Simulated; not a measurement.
**Si3GeC4: one candidate of a structure search**

Where does this trial cell of Si3GeC4 go when cell and atoms are let free?

Method: DFT PBE, scalar-relativistic, plane waves, PAW.

## (1) The starting structure

Symmetry: P3m1, No. 156, trigonal system. The conventional cell has a = 3.444 Å, b = 3.444 Å, c = 11.304 Å, α = 90.00°, β = 90.00°, γ = 120.00°. Si (site symmetry 3m) is surrounded by 4 C at 2.09 to 2.18 Å. Ge (site symmetry 3m) is surrounded by 4 C at 2.09 to 2.18 Å. C (site symmetry 3m) is surrounded by 4 Si at 2.09 to 2.18 Å. C (site symmetry 3m) has 3 Ge at 2.09 Å and 1 Si at 2.18 Å as nearest neighbours. Around C (site symmetry 3m) lie 3 Si at 2.09 Å and 1 Ge at 2.18 Å.

As a file:

```
CELL_PARAMETERS angstrom
3.44415 0.00000 0.00000
-1.72208 2.98272 0.00000
0.00000 0.00000 11.30435
ATOMIC_POSITIONS crystal
Si 0.33333 0.66667 0.00000
Si 0.33333 0.66667 0.50000
Si 0.66667 0.33333 0.25000
Ge 0.66667 0.33333 0.75000
C 0.33333 0.66667 0.19250
C 0.33333 0.66667 0.69250
C 0.66667 0.33333 0.44250
C 0.66667 0.33333 0.94250
```

The start is an ordering of an alloy on its end members' structure types: elements ordered on the sites of the SiC type, Si/Ge on Si (P3m1, No. 156).

## (2) The guess as it stands, on a coarse mesh

Input file input.yaml:

```yaml
crystal:
  lattice:
    - [3.44415119, 0.0, 0.0]
    - [-1.7220756, 2.98272243, 0.0]
    - [0.0, 0.0, 11.30434636]
  atoms:
    - { symbol: Si, position: [0.33333333, 0.66666667, 0.0] }
    - { symbol: Si, position: [0.33333333, 0.66666667, 0.5] }
    - { symbol: Si, position: [0.66666667, 0.33333333, 0.25] }
    - { symbol: Ge, position: [0.66666667, 0.33333333, 0.75] }
    - { symbol: C, position: [0.33333333, 0.66666667, 0.1925] }
    - { symbol: C, position: [0.33333333, 0.66666667, 0.6925] }
    - { symbol: C, position: [0.66666667, 0.33333333, 0.4425] }
    - { symbol: C, position: [0.66666667, 0.33333333, 0.9425] }
basis:
  ecutwfc: 420
kpoints:
  mp_grid: { grid: [6, 6, 2] }
hamiltonian:
  xc: pbe
scf:
  occupations: { method: gaussian, width: 0.1 }
  lower_state_search: "off"
output:
  forces: true
  stress: true
  eigenvalues: true
```

Launch:

```console
$ dft run input.yaml --threads 1 --pin off --max-ram 2560MiB --backend cpu --events-out ev --progress --plain --runs-dir out
```

The program printed, cut to the lines that bear on the results:

```text
[...]
SCF converged after 7 iterations
Free energy (F): -7202.577348 eV
[...]
E sigma→0 (E₀):  -7202.577348 eV
Fermi energy:    7.519117 eV
[...]
--- Forces (eV/Å), atoms counted from 1 ---
  atom   1  Si     0.00000000    -0.00000000     0.45294091
  atom   2  Si     0.00000000    -0.00000000     0.34774865
  atom   3  Si    -0.00000000     0.00000000     0.36327757
  atom   4  Ge    -0.00000000     0.00000000     0.41228469
  atom   5  C      0.00000000    -0.00000000    -0.35820971
  atom   6  C      0.00000000    -0.00000000    -1.25068865
  atom   7  C     -0.00000000     0.00000000    -0.35964662
  atom   8  C     -0.00000000     0.00000000     0.39234001
[...]
--- Stress (GPa, compression-positive) ---
      -32.211382      -0.000000      -0.000000
       -0.000000     -32.211382      -0.000000
       -0.000000      -0.000000     -29.924102
  P = ⅓ Tr σ = -31.4490 GPa (-314.490 kbar)
--- Band table (eV; the first three rows and the last of 14) ---
  k-point 0: bands = ["-17.5590", "-17.5361", "-17.5361", "-17.5070", "-17.5070", "-6.9245", "-6.0538", "-5.8486", "-4.4017", "-0.4888", "2.5541", "2.7259", "5.2490", "5.2490", "5.6970", "5.6970", "5.8209", "5.8209", "6.3982", "6.3982", "6.6595", "8.3788", "8.7785", "9.3116", "9.4322", [...]
[...]
```

Wall time 22 s (1 thread of Intel Xeon at 2.50GHz (Skylake/Cascade Lake), shared host); peak memory 0.35 GiB.

The probe gives pressure -31.4 GPa, largest force 1.25 eV/Å, gap on this mesh 1.72 eV. A guess like this is first relaxed loosely on the coarse mesh.

(Part 1 of 3 ends here.)
